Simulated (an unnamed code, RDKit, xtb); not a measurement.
**C5H6ClNS: which of the isomers drawn lies lowest?**

Which of a sample of isomers of C5H6ClNS is the most stable in the gas at 298.15 K, and what are its properties? The sample is small against all isomers, and the most stable one of this formula need not be in it.

Plan: many cheap relaxations first (GFN2-xTB), then density-functional screening, relaxation at r2SCAN-D4/def2-SVP, vibrations (at GFN2-xTB) and a final energy. The numbers are computed, not measured.

### 1 Candidates

Isomers were taken from a list of plausible structures; this is a sample, not all of them. That gives 14 candidates.

```tsv
label	SMILES	spin
c012	CS/C(Cl)=C\CC#N	singlet
c107	SCn1ccc(Cl)c1	singlet
c113	C[C@H](C#N)C(=S)CCl	singlet
c171	CSc1[nH]ccc1Cl	singlet
c324	Cc1nsc(C)c1Cl	singlet
c445	CNc1sccc1Cl	singlet
c491	NCc1sccc1Cl	singlet
c533	CCc1cc(Cl)sn1	singlet
c646	CCc1nscc1Cl	singlet
c763	CCc1nc(Cl)cs1	singlet
c847	Cn1cc(S)c(Cl)c1	singlet
c918	CC[C@H](Cl)C(=S)C#N	singlet
c926	CSc1cc[nH]c1Cl	singlet
c948	CCc1csc(Cl)n1	singlet
```

Candidates are built by distance geometry, with a force field where one applies, in up to four conformers (letters a to d).

### 2 Cheap relaxation of all starts

All 22 starts are relaxed the same way. One of them, c324a (taken from a list of plausible isomers, embedded by distance geometry and MMFF94), in full:

start.xyz reads:

```xyz
14
c324a
C     -0.577359     2.542870     1.613987
C     -1.122843     1.752015     0.483229
C     -1.233105     0.599385    -1.523816
C     -0.891121     0.051380    -2.873082
C     -0.391969     1.377061    -0.711679
Cl     1.137395     1.941469    -1.094606
N     -2.375680     1.219891     0.620376
S     -2.718728     0.317773    -0.716005
H     -0.361317     3.560895     1.270357
H      0.319469     2.058964     2.038992
H     -1.313006     2.671538     2.430209
H     -0.694556     0.841763    -3.585582
H     -1.736208    -0.560230    -3.252804
H     -0.050441    -0.588658    -2.802929
```

Started as:

```bash
$ xtb start.xyz --gfn 2 --opt
```

What it wrote, shortened:

```text
* xtb version 6.7.1
[...]
          :  # basis functions                  50          :
[...]
          :  # electrons                        44          :
[...]
          :  Hamiltonian                  GFN2-xTB          :
[...]
          :  net charge                          0          :
          :  unpaired electrons                  0          :
[...]
   *** convergence criteria satisfied after 13 iterations ***
[...]
   *** GEOMETRY OPTIMIZATION CONVERGED AFTER 6 ITERATIONS ***
[...]
   *** convergence criteria satisfied after 3 iterations ***
[...]
         ::                     SUMMARY                     ::
         :::::::::::::::::::::::::::::::::::::::::::::::::::::
         :: total energy             -24.489688934056 Eh    ::
         :: gradient norm              0.000400617248 Eh/a0 ::
         :: HOMO-LUMO gap              3.526284743377 eV    ::
         ::.................................................::
         :: SCC energy               -24.758363127828 Eh    ::
         :: -> isotropic ES            0.013126401638 Eh    ::
         :: -> anisotropic ES         -0.001048022641 Eh    ::
         :: -> anisotropic XC          0.012321542284 Eh    ::
         :: -> dispersion             -0.013035475018 Eh    ::
         :: repulsion energy           0.268674193772 Eh    ::
         :: add. restraining           0.000000000000 Eh    ::
         :: total charge               0.000000000000 e     ::
         :::::::::::::::::::::::::::::::::::::::::::::::::::::
[...]
        22        2.0000           -0.3952634             -10.7557 (HOMO)
        23                         -0.2656749              -7.2294 (LUMO)
[...]
     #   Z          covCN         q      C6AA      α(0)
     1   6 C        3.757    -0.111    22.673     6.789
     2   6 C        3.278     0.087    24.740     8.008
     3   6 C        3.009     0.008    27.817     8.652
     4   6 C        3.770    -0.107    22.586     6.773
     5   6 C        3.135     0.050    26.666     8.453
     6  17 Cl       0.934    -0.179   104.763    15.659
     7   7 N        1.858    -0.240    27.117     7.718
     8  16 S        2.503     0.104   136.889    19.692
     9   1 H        0.925     0.063     2.160     2.299
    10   1 H        0.925     0.063     2.160     2.298
    11   1 H        0.925     0.067     2.118     2.276
    12   1 H        0.925     0.067     2.120     2.277
    13   1 H        0.925     0.060     2.197     2.318
    14   1 H        0.925     0.067     2.120     2.277
[...]
molecular dipole:
                 x           y           z       tot (Debye)
 q only:       -0.248      -0.268      -0.292
   full:        0.429      -0.072      -0.510       1.705
molecular quadrupole (traceless):
[...]
          | TOTAL ENERGY              -24.489688934056 Eh   |
          | GRADIENT NORM               0.000400617248 Eh/α |
          | HOMO-LUMO GAP               3.526284743377 eV   |
           -------------------------------------------------
[...]
```

Hardware: 4 threads of AMD EPYC 9R45 (Zen 5), shared host.

### 3 The minima found

22 of the 22 relaxations converged. 22 distinct structures remain:

```tsv
label	start	SMILES after	spin	energy (kcal/mol)
c324a	drawn	Cc1nsc(C)c1Cl	singlet	0.0
c847a	drawn	Cn1cc(S)c(Cl)c1	singlet	1.4
c763a	drawn	CCc1nc(Cl)cs1	singlet	1.9
c948a	drawn	CCc1csc(Cl)n1	singlet	4.1
c646a	drawn	CCc1nscc1Cl	singlet	4.7
c107a	drawn	SCn1ccc(Cl)c1	singlet	4.9
c533a	drawn	CCc1cc(Cl)sn1	singlet	7.2
c171a	drawn	CSc1[nH]ccc1Cl	singlet	9.4
c926a	drawn	CSc1cc[nH]c1Cl	singlet	11.3
c445a	drawn	CNc1sccc1Cl	singlet	12.5
c445b	drawn	CNc1sccc1Cl	singlet	14.9
c491a	drawn	NCc1sccc1Cl	singlet	20.2
c491b	drawn	NCc1sccc1Cl	singlet	21.9
c113b	drawn	C[C@H](C#N)C(=S)CCl	singlet	44.8
c113c	drawn	C[C@H](C#N)C(=S)CCl	singlet	45.5
c113a	drawn	C[C@H](C#N)C(=S)CCl	singlet	46.0
c918a	drawn	CC[C@H](Cl)C(=S)C#N	singlet	46.0
c918b	drawn	CC[C@H](Cl)C(=S)C#N	singlet	46.2
c918c	drawn	CC[C@H](Cl)C(=S)C#N	singlet	46.7
c918d	drawn	CC[C@H](Cl)C(=S)C#N	singlet	46.8
c012b	drawn	CS/C(Cl)=C\CC#N	singlet	47.8
c012a	drawn	CS/C(Cl)=C\CC#N	singlet	47.8
```

### 4 Second filter: single points

A choice of the minima (the low ones first, few conformers of a pattern, up to a cap) and the lowest that fell apart get a single point at r2SCAN-D4/def2-SVP on the tight-binding geometry, and one at HF/STO-3G for comparison. The lowest singlets are also tried as triplets at the same geometry (label ending in t). The first, c324a:

input.yaml reads:

```yaml
crystal:
  periodic: [false, false, false]
  atoms:
    - {symbol: C, position_ang: [-0.579191, 2.547848, 1.603136]}
    - {symbol: C, position_ang: [-1.147339, 1.712320, 0.513155]}
    - {symbol: C, position_ang: [-1.234952, 0.603345, -1.515549]}
    - {symbol: C, position_ang: [-0.898271, 0.055033, -2.851628]}
    - {symbol: C, position_ang: [-0.470348, 1.388148, -0.692014]}
    - {symbol: Cl, position_ang: [1.120696, 1.915830, -1.076216]}
    - {symbol: "N", position_ang: [-2.349122, 1.207183, 0.600405]}
    - {symbol: S, position_ang: [-2.740226, 0.330436, -0.720287]}
    - {symbol: H, position_ang: [-0.325462, 3.534835, 1.219350]}
    - {symbol: H, position_ang: [0.331545, 2.089212, 1.985568]}
    - {symbol: H, position_ang: [-1.303598, 2.643830, 2.405769]}
    - {symbol: H, position_ang: [-0.684321, 0.866089, -3.547896]}
    - {symbol: H, position_ang: [-1.721464, -0.538027, -3.239494]}
    - {symbol: H, position_ang: [-0.007416, -0.569967, -2.787651]}
basis:
  gaussian:
    orbitals: def2-SVP
hamiltonian:
  xc: {name: r2SCAN}
  dispersion: d4
scf:
  lower_state_search: off
```

Started as:

```bash
$ dft run input.yaml --threads 4 --pin off --max-ram 7830MiB --events-out events.jsonl --progress --plain --runs-dir runs
```

What it wrote, shortened:

```text
Warning: RAYON_NUM_THREADS=4 ignored (pool sized by the plan → 4); use --threads N
Functional definition: r2SCAN
  name "r2SCAN"
[...]
1710 factors; their error is unknown
[...]
mean field -30112.97094386 eV, -1106.6312708819 hartree, gradient 4.2e-6 eV, S^2 0.000000; 0 other end points of the search recorded, 0 dependent functions left out
reference -30112.97095377 eV, -1106.6312712461 hartree; 38, 38 occupied and 112, 112 virtual orbitals, 1710 factors
Total energy: -30113.09151930 eV, -1106.6357019477 hartree
Checks for a lower state left out: stability, starts, cluster_reference, orbital_swaps, neighbouring_geometries, increment
```

Wall time 0.78 s (4 threads of AMD EPYC 9R45 (Zen 5), shared host); peak memory 0.23 GiB.

Relative energies in kcal/mol, each column from its lowest structure that stays in one piece:

```tsv
label	SMILES	spin	GFN2-xTB	HF/STO-3G	r2SCAN-D4/def2-SVP
c763a	CCc1nc(Cl)cs1	singlet	1.9	0.0	0.0
c324a	Cc1nsc(C)c1Cl	singlet	0.0	0.5	0.5
c948a	CCc1csc(Cl)n1	singlet	4.1	1.7	1.8
c171a	CSc1[nH]ccc1Cl	singlet	9.4	11.1	6.2
c646a	CCc1nscc1Cl	singlet	4.7	5.1	6.3
c926a	CSc1cc[nH]c1Cl	singlet	11.3	13.9	7.8
c533a	CCc1cc(Cl)sn1	singlet	7.2	6.7	8.4
c491a	NCc1sccc1Cl	singlet	20.2	15.6	8.4
c847a	Cn1cc(S)c(Cl)c1	singlet	1.4	13.9	8.9
c445a	CNc1sccc1Cl	singlet	12.5	14.5	9.8
c491b	NCc1sccc1Cl	singlet	21.9	15.8	10.2
c107a	SCn1ccc(Cl)c1	singlet	4.9	19.9	11.3
c445b	CNc1sccc1Cl	singlet	14.9	17.4	13.5
c763at	CCc1nc(Cl)cs1	triplet	–	–	80.1
c948at	CCc1csc(Cl)n1	triplet	–	–	82.5
c324at	Cc1nsc(C)c1Cl	triplet	–	–	90.9
```

### 5 Third filter: density-functional geometries

6 candidates are relaxed at r2SCAN-D4/def2-SVP (chosen among the lowest in one piece). The first, c763a:

input.yaml reads:

```yaml
crystal:
  periodic: [false, false, false]
  atoms:
    - symbol: C
      position_ang: [-0.378720, 1.714851, -2.088197]
    - symbol: C
      position_ang: [-1.110603, 1.154331, -0.865803]
    - symbol: C
      position_ang: [-0.139977, 0.711952, 0.164741]
    - symbol: C
      position_ang: [1.193558, -0.595764, 1.300035]
    - symbol: C
      position_ang: [1.513921, 0.563194, 1.937929]
    - symbol: Cl
      position_ang: [1.868472, -2.119160, 1.665167]
    - symbol: N
      position_ang: [0.272315, -0.494597, 0.315370]
    - symbol: S
      position_ang: [0.606722, 1.856964, 1.264769]
    - symbol: H
      position_ang: [0.230564, 2.570732, -1.806532]
    - symbol: H
      position_ang: [-1.098074, 2.030731, -2.838820]
    - symbol: H
      position_ang: [0.266240, 0.953947, -2.519857]
    - symbol: H
      position_ang: [-1.762280, 1.922925, -0.446582]
    - symbol: H
      position_ang: [-1.712333, 0.293463, -1.159306]
    - symbol: H
      position_ang: [2.206480, 0.718778, 2.738034]
basis:
  gaussian: {orbitals: def2-SVP}
scf: {lower_state_search: "off"}
hamiltonian: {xc: {name: r2SCAN}, dispersion: d4}
relax: {f_tol: 0.006}
```

Started as:

```bash
$ dft run input.yaml --threads 4 --pin off --max-ram 7830MiB --events-out events.jsonl --progress --plain --runs-dir runs
```

What it wrote, shortened:

```text
Warning: RAYON_NUM_THREADS=4 ignored (pool sized by the plan → 4); use --threads N
[...]
[... 2 set-up lines as earlier in the session ...]
[...]
1710 factors; their error is unknown
[...]
mean field -30112.99699623 eV, -1106.6322282891 hartree, gradient 4.6e-6 eV, S^2 0.000000; 0 other end points of the search recorded, 0 dependent functions left out
[...]
reference -30112.99700615 eV, -1106.6322286536 hartree; 38, 38 occupied and 112, 112 virtual orbitals, 1710 factors
relax step   1: F+E_penalty+E_count = -30113.11202224 eV  Δ(F+E_penalty+E_count) = +0.000e0 eV  max|allowed force component| = 1.209e0 eV/Å  Δτ_max = 0.0000 Å  (21 SCF iters, accepted)
[...]
relax step  12: F+E_penalty+E_count = -30113.18136529 eV  Δ(F+E_penalty+E_count) = -1.817e-4 eV  max|allowed force component| = 1.575e-1 eV/Å  Δτ_max = 0.0910 Å  (20 SCF iters, accepted)
[...]
Atom 5 at     2.525402    -1.761995     1.109264 Å, force     0.000397    -0.000445     0.001196 eV/Å
Atom 6 at     0.697742    -0.150682     0.013107 Å, force    -0.004755     0.001596     0.000832 eV/Å
Atom 7 at     0.064175     1.578962     1.811827 Å, force    -0.003102    -0.001357    -0.003462 eV/Å
Atom 8 at     0.446228     2.083439    -2.275220 Å, force    -0.001561    -0.001046     0.000260 eV/Å
Atom 9 at    -1.185169     1.799455    -2.941897 Å, force     0.000735     0.000194    -0.000116 eV/Å
Atom 10 at    -0.137085     0.420431    -2.501534 Å, force    -0.000326     0.000804     0.000433 eV/Å
Atom 11 at    -1.330209     2.453760    -0.500422 Å, force     0.000134     0.000079    -0.000319 eV/Å
Atom 12 at    -1.947140     0.825112    -0.782168 Å, force     0.000578     0.000430    -0.000273 eV/Å
Atom 13 at     1.712632     0.328197     3.194269 Å, force    -0.000860     0.000798    -0.000321 eV/Å
Dipole moment:    -0.280382     0.389052     0.091668 e Å
Checks for a lower state left out: stability, starts, cluster_reference, orbital_swaps, neighbouring_geometries, increment
```

Wall time 37 s (4 threads of AMD EPYC 9R45 (Zen 5), shared host); peak memory 0.24 GiB.

Energy change by step (eV): 0.0000, -0.0555, -0.0624, -0.0628, -0.0642, -0.0647, -0.0655, -0.0657, -0.0645, -0.0685, -0.0692, -0.0693, -0.0699, -0.0703, -0.0707, -0.0631, -0.0681, -0.0709, -0.0713, -0.0682, -0.0342, -0.0716, -0.0720, -0.0721, -0.0724, -0.0726, -0.0728, -0.0729, -0.0730, -0.0731.

After the run. Bond lengths: C1–C2 1.527 Å, C2–C3 1.498 Å, C4–C5 1.375 Å, C4–Cl6 1.727 Å, C3–N7 1.306 Å, C4–N7 1.357 Å, C3–S8 1.752 Å, C5–S8 1.723 Å, C1–H9 1.101 Å, C1–H10 1.100 Å, C1–H11 1.099 Å, C2–H12 1.103 Å, C2–H13 1.106 Å, C5–H14 1.088 Å. Some angles: C1–C2–C3 112.5°, C2–C3–N7 124.6°, C2–C3–S8 121.6°, N7–C3–S8 113.9°, C4–C5–S8 108.5°, C5–C4–Cl6 123.4°, C5–C4–N7 117.1°, Cl6–C4–N7 119.6°, C3–N7–C4 110.9°, C3–S8–C5 89.6°.

### 6 Ranking at r2SCAN-D4/def2-SVP

```tsv
label	spin	r2SCAN-D4/def2-SVP (kcal/mol)	r2SCAN-D4/def2-SVP, relaxed (kcal/mol)	time
c763a	singlet	0.0	0.0	37 s
c324a	singlet	0.5	0.6	5.1 s
c948a	singlet	1.8	1.5	11 s
c171a	singlet	6.2	5.7	7.5 s
c646a	singlet	6.3	6.2	6 s
c926a	singlet	7.8	8.0	7.8 s
```

c763a: Bond lengths: C1–C2 1.527 Å, C2–C3 1.498 Å, C4–C5 1.375 Å, C4–Cl6 1.727 Å, C3–N7 1.306 Å, C4–N7 1.357 Å, C3–S8 1.752 Å, C5–S8 1.723 Å, C1–H9 1.101 Å, C1–H10 1.100 Å, C1–H11 1.099 Å, C2–H12 1.103 Å, C2–H13 1.106 Å, C5–H14 1.088 Å. Some angles: C1–C2–C3 112.5°, C2–C3–N7 124.6°, C2–C3–S8 121.6°, N7–C3–S8 113.9°, C4–C5–S8 108.5°, C5–C4–Cl6 123.4°, C5–C4–N7 117.1°, Cl6–C4–N7 119.6°, C3–N7–C4 110.9°, C3–S8–C5 89.6°.

c324a: Bond lengths: C1–C2 1.493 Å, C3–C4 1.489 Å, C2–C5 1.432 Å, C3–C5 1.380 Å, C5–Cl6 1.732 Å, C2–N7 1.322 Å, C3–S8 1.723 Å, N7–S8 1.671 Å, C1–H9 1.102 Å, C1–H10 1.102 Å, C1–H11 1.097 Å, C4–H12 1.102 Å, C4–H13 1.099 Å, C4–H14 1.102 Å. Some angles: C1–C2–C5 124.4°, C1–C2–N7 121.0°, C5–C2–N7 114.5°, C4–C3–C5 128.3°, C4–C3–S8 125.2°, C5–C3–S8 106.6°, C2–C5–C3 113.1°, C2–C5–Cl6 123.6°, C3–C5–Cl6 123.3°, C2–N7–S8 109.8°.

c948a: Bond lengths: C1–C2 1.529 Å, C2–C3 1.499 Å, C3–C4 1.376 Å, C5–Cl6 1.718 Å, C3–N7 1.377 Å, C5–N7 1.292 Å, C4–S8 1.729 Å, C5–S8 1.747 Å, C1–H9 1.101 Å, C1–H10 1.101 Å, C1–H11 1.100 Å, C2–H12 1.102 Å, C2–H13 1.105 Å, C4–H14 1.090 Å. Some angles: C1–C2–C3 112.5°, C2–C3–C4 126.2°, C2–C3–N7 119.0°, C4–C3–N7 114.8°, C3–C4–S8 110.4°, Cl6–C5–N7 124.4°, Cl6–C5–S8 119.9°, N7–C5–S8 115.7°, C3–N7–C5 110.9°, C4–S8–C5 88.1°.

c171a: Bond lengths: C3–C4 1.387 Å, C2–C5 1.395 Å, C4–C5 1.417 Å, C5–Cl6 1.722 Å, C2–N7 1.381 Å, C3–N7 1.365 Å, C1–S8 1.827 Å, C2–S8 1.742 Å, C1–H9 1.099 Å, C1–H10 1.100 Å, C1–H11 1.099 Å, N7–H12 1.013 Å, C3–H13 1.089 Å, C4–H14 1.088 Å. Some angles: C3–C4–C5 106.3°, C4–C3–N7 108.3°, C2–C5–C4 108.9°, C2–C5–Cl6 124.6°, C4–C5–Cl6 126.5°, C5–C2–N7 105.9°, C5–C2–S8 131.3°, N7–C2–S8 122.8°, C2–N7–C3 110.6°, C1–S8–C2 101.1°.

### 7 Vibrations and thermal terms

The lowest few in one piece go on as finalists (c926a drops out). In this search the thermal terms come from GFN2-xTB at its own nearest minimum. The first, c763a:

start.xyz reads:

```xyz
14
c763a
C     -0.442695     1.436834    -2.215551
C     -1.026771     1.438579    -0.805129
C     -0.075276     0.883950     0.209849
C      1.422426    -0.432744     1.125341
C      1.232024     0.379049     2.219212
Cl     2.525402    -1.761995     1.109264
N      0.697742    -0.150682     0.013107
S      0.064175     1.578962     1.811827
H      0.446228     2.083439    -2.275220
H     -1.185169     1.799455    -2.941897
H     -0.137085     0.420431    -2.501534
H     -1.330209     2.453760    -0.500422
H     -1.947140     0.825112    -0.782168
H      1.712632     0.328197     3.194269
```

Started as:

```bash
$ xtb start.xyz --gfn 2 --ohess tight
```

What it wrote, shortened:

```text
* xtb version 6.7.1
[...]
          :  # basis functions                  50          :
[...]
          :  # electrons                        44          :
[...]
          :  Hamiltonian                  GFN2-xTB          :
[...]
          :  net charge                          0          :
          :  unpaired electrons                  0          :
[...]
   *** convergence criteria satisfied after 15 iterations ***
[...]
   *** GEOMETRY OPTIMIZATION CONVERGED AFTER 6 ITERATIONS ***
[...]
   *** convergence criteria satisfied after 3 iterations ***
[...]
         ::                     SUMMARY                     ::
         :::::::::::::::::::::::::::::::::::::::::::::::::::::
         :: total energy             -24.485998526327 Eh    ::
         :: gradient norm              0.000350759731 Eh/a0 ::
         :: HOMO-LUMO gap              3.425385294694 eV    ::
         ::.................................................::
         :: SCC energy               -24.757254684742 Eh    ::
         :: -> isotropic ES            0.013236651444 Eh    ::
         :: -> anisotropic ES          0.000826413310 Eh    ::
         :: -> anisotropic XC          0.012321240277 Eh    ::
         :: -> dispersion             -0.012331598396 Eh    ::
         :: repulsion energy           0.271256158415 Eh    ::
         :: add. restraining           0.000000000000 Eh    ::
         :: total charge              -0.000000000000 e     ::
         :::::::::::::::::::::::::::::::::::::::::::::::::::::
[...]
        22        2.0000           -0.3968688             -10.7993 (HOMO)
        23                         -0.2709881              -7.3740 (LUMO)
[...]
molecular dipole:
                 x           y           z       tot (Debye)
 q only:       -0.745       0.830      -0.216
   full:       -0.545       0.655      -0.003       2.165
molecular quadrupole (traceless):
[...]
          | TOTAL ENERGY              -24.485998526454 Eh   |
          | TOTAL ENTHALPY            -24.376916051404 Eh   |
          | TOTAL FREE ENERGY         -24.420265663854 Eh   |
          | GRADIENT NORM               0.000348785165 Eh/α |
[...]
```

Hardware: 4 threads of AMD EPYC 9R45 (Zen 5), shared host.

### 8 Thermal terms of the finalists

As xtb prints them, at 298.15 K, with its own treatment of low modes:

```tsv
label	SMILES	spin	lowest mode (cm⁻¹)	zero-point (kcal/mol)	G − E (kcal/mol)
c763a	CCc1nc(Cl)cs1	singlet	18i	62.6	41.2
c324a	Cc1nsc(C)c1Cl	singlet	43i	61.9	40.9
c948a	CCc1csc(Cl)n1	singlet	35	62.7	41.5
c171a	CSc1[nH]ccc1Cl	singlet	48	62.2	40.7
c646a	CCc1nscc1Cl	singlet	56	62.8	41.6
```

c324a, c763a keep an imaginary mode, a small one that points to a nearly free motion; the harmonic terms are rough for it.

### 9 Energies at the top level

Single points at CCSD(T)/def2-SVP + MP2/def2-TZVPP - MP2/def2-SVP on the refined geometries decide the order.

c763a, CCSD(T)/def2-SVP:

input.yaml reads:

```yaml
crystal:
  periodic: [false, false, false]
  atoms:
    - {symbol: C, position_ang: [-0.442695, 1.436834, -2.215551]}
    - {symbol: C, position_ang: [-1.026771, 1.438579, -0.805129]}
    - {symbol: C, position_ang: [-0.075276, 0.883950, 0.209849]}
    - {symbol: C, position_ang: [1.422426, -0.432744, 1.125341]}
    - {symbol: C, position_ang: [1.232024, 0.379049, 2.219212]}
    - {symbol: Cl, position_ang: [2.525402, -1.761995, 1.109264]}
    - {symbol: N, position_ang: [0.697742, -0.150682, 0.013107]}
    - {symbol: S, position_ang: [0.064175, 1.578962, 1.811827]}
    - {symbol: H, position_ang: [0.446228, 2.083439, -2.275220]}
    - {symbol: H, position_ang: [-1.185169, 1.799455, -2.941897]}
    - {symbol: H, position_ang: [-0.137085, 0.420431, -2.501534]}
    - {symbol: H, position_ang: [-1.330209, 2.453760, -0.500422]}
    - {symbol: H, position_ang: [-1.947140, 0.825112, -0.782168]}
    - {symbol: H, position_ang: [1.712632, 0.328197, 3.194269]}
basis:
  gaussian:
    orbitals: def2-SVP
correlation:
  method: ccsd_t
  frozen_orbitals: {"N": 1, H: 0, C: 1, S: 5, Cl: 5}
```

Started as:

```bash
$ dft run input.yaml --threads 4 --pin off --max-ram 7830MiB --events-out events.jsonl --progress --plain --runs-dir runs
```

What it wrote, shortened:

```text
Warning: RAYON_NUM_THREADS=4 ignored (pool sized by the plan → 4); use --threads N
Functional definition: HF
  name "HF"
[...]
1508 factors; integrals over basis functions are off by at most 1.2e-3 eV
[...]
mean field -30036.90892920 eV, -1103.8360434001 hartree, gradient 2.9e-6 eV, S^2 0.000000; 0 other end points of the search recorded, 0 dependent functions left out; unrestricted orbitals would lower it
16 core orbitals not correlated: weight in the atoms' cores, before any rotation towards them, 1.000 or more for the frozen orbitals, at most 0.000 for the correlated occupied ones
reference -30036.90892920 eV, -1103.8360434001 hartree; 22, 22 occupied and 112, 112 virtual orbitals, 1508 factors
second order -30.08934250 eV of doubles, -0.00000000 eV of singles
cycle   1  -30.50672128 eV  change   -4.2e-1 eV  update   1.4e-1
[...]
cycle  10  -31.56516780 eV  change    3.3e-5 eV  update   2.2e-5
perturbative correction -1.27694957 eV, -0.0469270310 hartree
Total energy: -30069.75104657 eV, -1105.0429689523 hartree
```

Wall time 10 s (4 threads of AMD EPYC 9R45 (Zen 5), shared host); peak memory 1.3 GiB.

(Part 1 of 2 ends here.)
